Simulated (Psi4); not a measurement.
# SnSe (SMILES [Se][Sn]), step by step

Aim: a geometry optimisation (TPSS-D3(BJ)/def2-SVP), then the harmonic vibrations of SnSe. 

The calculation is run with Psi4 1.11.

## Step 1: The system as given

SnSe has 2 atoms, charge 0, and is taken as a singlet. As SMILES, `[Se][Sn]`. The shape is that of a PBE0-D4/def2-TZVP optimisation. The run starts from this shape.

Bond lengths: Se1–Sn2 2.325 Å.

## Step 2: A structure relaxation at TPSS-D3(BJ)/def2-SVP (density fitting, core potential) (run 1)

File job.dat:

```
memory 1.6 GB

molecule {
  0 1
  Se
  Sn 1 2.32528
}

set globals {
  geom_maxiter 60
}

E, wfn = opt('tpss-d3bj2b/def2-SVP', return_wfn=True)
print_variables()
```

On the command line:

```console
psi4 -n 1 job.dat job.out
```

job.out:

```text
[...]
    !!!  WARNING: ECP capability is in beta. Please check occupations closely.  !!!
[...]
  Running in c2v symmetry.
[...]
  Nuclear repulsion =  170.226619409774344
[...]
  Multiplicity = 1
[...]
  Nalpha       = 28
  Nbeta        = 28
[...]
    Number of basis functions: 58
[...]
   @DF-RKS iter   1: -2614.50407739169896   -2.48901e+00   6.23980e-02 ADIIS/DIIS
[...]
    !!!  WARNING: ECP capability is in beta. Please check occupations closely.  !!!
[...]
   @DF-RKS iter   7: -2615.46278094493391   -1.36424e-12   1.81311e-09 DIIS
[...]
    Orbital Energies [Eh]
    ---------------------
    Doubly Occupied:
       1A1  -452.716184     2A1   -57.492647     3A1   -51.577086
       1B2   -51.577038     1B1   -51.577038     4A1    -7.582023
       5A1    -5.541330     2B2    -5.540025     2B1    -5.540025
       6A1    -4.944936     3B2    -3.318879     3B1    -3.318879
       7A1    -3.311000     8A1    -1.946340     4B2    -1.945467
       4B1    -1.945467     1A2    -1.944261     9A1    -1.944207
      10A1    -0.961223     2A2    -0.961220    11A1    -0.957581
       5B2    -0.955238     5B1    -0.955238    12A1    -0.601275
      13A1    -0.398616    14A1    -0.232328     6B2    -0.223670
       6B1    -0.223670
[...]
  @DF-RKS Final Energy: -2615.46278094493391
   => Energetics <=
    Nuclear Repulsion Energy =            167.6360209950087494
    One-Electron Energy =               -4054.5686068038075973
    Two-Electron Energy =                1376.4951969934961653
    DFT Exchange-Correlation Energy =    -105.0231393480554232
    Empirical Dispersion Energy =          -0.0022527815765029
    VV10 Nonlocal Energy =                  0.0000000000000000
    Total Energy =                      -2615.4627809449339111
[...]
 Multipole Moments:
 ------------------------------------------------------------------------------------
     Multipole            Electronic (a.u.)      Nuclear  (a.u.)        Total (a.u.)
 ------------------------------------------------------------------------------------
 L = 1.  Multiply by 2.5417464519 to convert [e a0] to [Debye]
 Dipole X            :          0.0000000            0.0000000            0.0000000
 Dipole Y            :          0.0000000            0.0000000            0.0000000
 Dipole Z            :         52.8539224          -51.7734737            1.0804486
 Magnitude           :                                                    1.0804486
[...]
  -Total Gradient:
     Atom            X                  Y                   Z
    ------   -----------------  -----------------  -----------------
       1        0.000000000000     0.000000000000    -0.000063596639
       2        0.000000000000     0.000000000000    -0.000005556510
[...]
    Final optimized geometry and variables:
    Molecular point group: c2v
    Full point group: C_inf_v
    Geometry (in Angstrom), charge = 0, multiplicity = 1:
    SE
    SN            1    2.361214
  Variable Map:
  ----------------------------------------------------------------------------
  "CURRENT ENERGY"                           =>   -2615.462780944934
  "CURRENT REFERENCE ENERGY"                 =>   -2615.462780944934
  "DD SOLVATION ENERGY"                      =>       0.000000000000
  "DFT FUNCTIONAL TOTAL ENERGY"              =>   -2615.460528163358
  "DFT TOTAL ENERGY"                         =>   -2615.462780944934
  "DFT VV10 ENERGY"                          =>       0.000000000000
[...]
```

Standard output:

```text
Optimizer: Optimization complete!
```

It took 30 s on 1 thread of Intel Xeon Platinum 8259CL at 2.50GHz (Skylake/Cascade Lake), shared host; peak memory 0.4 GiB.

Step by step:

```
step  energy from the first frame kept (eV)  largest force (eV/Å)
   0                                 0.0000                0.7078
   1                                -0.0100                0.2898
   2                                -0.0124                0.0231
   3                                -0.0124                0.0033
```

After the run. Bond lengths: Se1–Sn2 2.361 Å.

## Step 3: Vibrational wavenumbers at TPSS-D3(BJ)/def2-SVP (density fitting, core potential) (run 2)

File run.py:

```python
import psi4

psi4.set_memory('1600 MB')
psi4.set_num_threads(1)
psi4.set_output_file('sesn.out', False)

geom = psi4.geometry("""
0 1
Se
Sn 1 2.361214
""")

psi4.set_options(dict(basis='def2-SVP', t=400.0, rotational_symmetry_number=1))

energy_value = psi4.frequency('tpss-d3(bj)')
print(f'total energy {energy_value:.8f} hartree = {energy_value * 27.211386:.5f} eV')
for k in ('ZPVE', 'ENTHALPY', 'GIBBS FREE ENERGY'):
    print(f'{k}: {psi4.variable(k):.8f} Eh')
for k, v in sorted(psi4.core.scalar_variables().items()):
    print(f'{k:45s} {v:18.10f}')
```

On the command line:

```console
python run.py
```

sesn.out, shortened:

```text
[...]
    !!!  WARNING: ECP capability is in beta. Please check occupations closely.  !!!
[...]
  Running in c2v symmetry.
[...]
  Nuclear repulsion =  167.636035353491877
[...]
  Multiplicity = 1
[...]
  Nalpha       = 28
  Nbeta        = 28
[...]
    Number of basis functions: 58
[...]
   @DF-RKS iter   1: -2614.49420285791393   -2.50838e+00   6.24699e-02 DIIS/ADIIS
[...]
  Running in cs symmetry.
[...]
   @DF-RKS iter  14: -2615.46278094704076   -1.36424e-12   2.35253e-09 DIIS
[...]
  @DF-RKS Final Energy: -2615.46278094704076
   => Energetics <=
    Nuclear Repulsion Energy =            167.6360331587603696
    One-Electron Energy =               -4054.5686313056294239
    Two-Electron Energy =                1376.4952094312307054
    DFT Exchange-Correlation Energy =    -105.0231394498178901
    Empirical Dispersion Energy =          -0.0022527815845411
    VV10 Nonlocal Energy =                  0.0000000000000000
    Total Energy =                      -2615.4627809470407556
[...]
 Multipole Moments:
 ------------------------------------------------------------------------------------
     Multipole            Electronic (a.u.)      Nuclear  (a.u.)        Total (a.u.)
 ------------------------------------------------------------------------------------
 L = 1.  Multiply by 2.5417464519 to convert [e a0] to [Debye]
 Dipole X            :          0.0000000            0.0000000            0.0000000
 Dipole Y            :          0.0085526           -0.0083778            0.0001748
 Dipole Z            :         52.8539177          -51.7734693            1.0804484
 Magnitude           :                                                    1.0804484
[...]
  -Total Gradient:
     Atom            X                  Y                   Z
    ------   -----------------  -----------------  -----------------
       1        0.000000000000    -0.000000010248    -0.000063519113
       2        0.000000000000    -0.000000000941    -0.000005634326
[...]
  ==> Harmonic Vibrational Analysis <==
[...]
  Freq [cm^-1]                 321.9482
[...]
  IR activ [km/mol]            13.4350
[...]
  Total E_0, Enthalpy at 0 [K]                                                        -2615.46204750 [Eh]
[...]
  Total H, Enthalpy at  400.00 [K]                                                    -2615.45694219 [Eh]
[...]
  Total G, Gibbs energy at  400.00 [K]                                                -2615.49755175 [Eh]
[...]
```

On the terminal:

```text
Warning: used thermodynamics relations inappropriate for low-frequency modes: ['321.9482']
total energy -2615.46278095 hartree = -71170.36730 eV
ZPVE: 0.00073345 Eh
ENTHALPY: -2615.45694219 Eh
GIBBS FREE ENERGY: -2615.49755175 Eh
CURRENT ENERGY                                  -2615.4627809471
CURRENT REFERENCE ENERGY                        -2615.4627809471
DD SOLVATION ENERGY                                 0.0000000000
DFT FUNCTIONAL TOTAL ENERGY                     -2615.4605281655
DFT TOTAL ENERGY                                -2615.4627809471
DFT VV10 ENERGY                                     0.0000000000
DFT XC ENERGY                                    -105.0231394511
DISPERSION CORRECTION ENERGY                       -0.0022527816
ENTHALPY                                        -2615.4569421945
ENTHALPY CORRECTION                                 0.0058387526
FINDIF NUMBER                                       5.0000000000
GIBBS FREE ENERGY                               -2615.4975517521
GIBBS FREE ENERGY CORRECTION                       -0.0347708050
GRID ELECTRONS ALPHA                               27.9999963242
GRID ELECTRONS BETA                                27.9999963242
GRID ELECTRONS TOTAL                               55.9999926485
NUCLEAR REPULSION ENERGY                          380.9909894398
ONE-ELECTRON ENERGY                             -4054.5686359524
PCM POLARIZATION ENERGY                             0.0000000000
PE ENERGY                                           0.0000000000
SCF ITERATION ENERGY                            -2615.4627809471
SCF ITERATIONS                                     13.0000000000
SCF TOTAL ENERGY                                -2615.4627809471
THERMAL ENERGY                                  -2615.4582089187
THERMAL ENERGY CORRECTION                           0.0045720284
TPSS-D3(BJ) DISPERSION CORRECTION ENERGY           -0.0022527816
TWO-ELECTRON ENERGY                              1376.4952118844
ZERO K ENTHALPY                                 -2615.4620474951
ZPVE                                                0.0007334520
```

Wall time 47 s (1 thread of Intel Xeon Platinum 8259CL at 2.50GHz (Skylake/Cascade Lake), shared host); peak memory 0.42 GiB.

## Step 4: Outcome

| quantity | value |
| --- | --- |
| run 1, TPSS-D3(BJ)/def2-SVP: total energy at the end | -2615.46278 Eh |
| run 1, TPSS-D3(BJ)/def2-SVP: dipole moment | 2.75 D |
| run 1, TPSS-D3(BJ)/def2-SVP: HOMO energy | -6.09 eV |
| run 1, TPSS-D3(BJ)/def2-SVP: LUMO energy | -3.12 eV |
| run 1, TPSS-D3(BJ)/def2-SVP: HOMO–LUMO gap | 2.97 eV |
| run 1, TPSS-D3(BJ)/def2-SVP: bond length | 2.361 Å |
| run 1, TPSS-D3(BJ)/def2-SVP: dispersion energy | -5.91 kJ/mol |
| run 2, TPSS-D3(BJ)/def2-SVP: harmonic wavenumber | 322 cm⁻¹ |
| run 2, TPSS-D3(BJ)/def2-SVP: zero-point energy | 1.9 kJ/mol |
| run 2, TPSS-D3(BJ)/def2-SVP: ideal-gas entropy at 400 K (symmetry number 1 as used) | 63.7 cal/(mol K) |

What this shows: The optimisation (run 1, TPSS-D3(BJ)/def2-SVP) took 4 steps and changed the energy by -0.012 eV. The one mode (run 2, TPSS-D3(BJ)/def2-SVP) is real, so the shape is a minimum at this level.
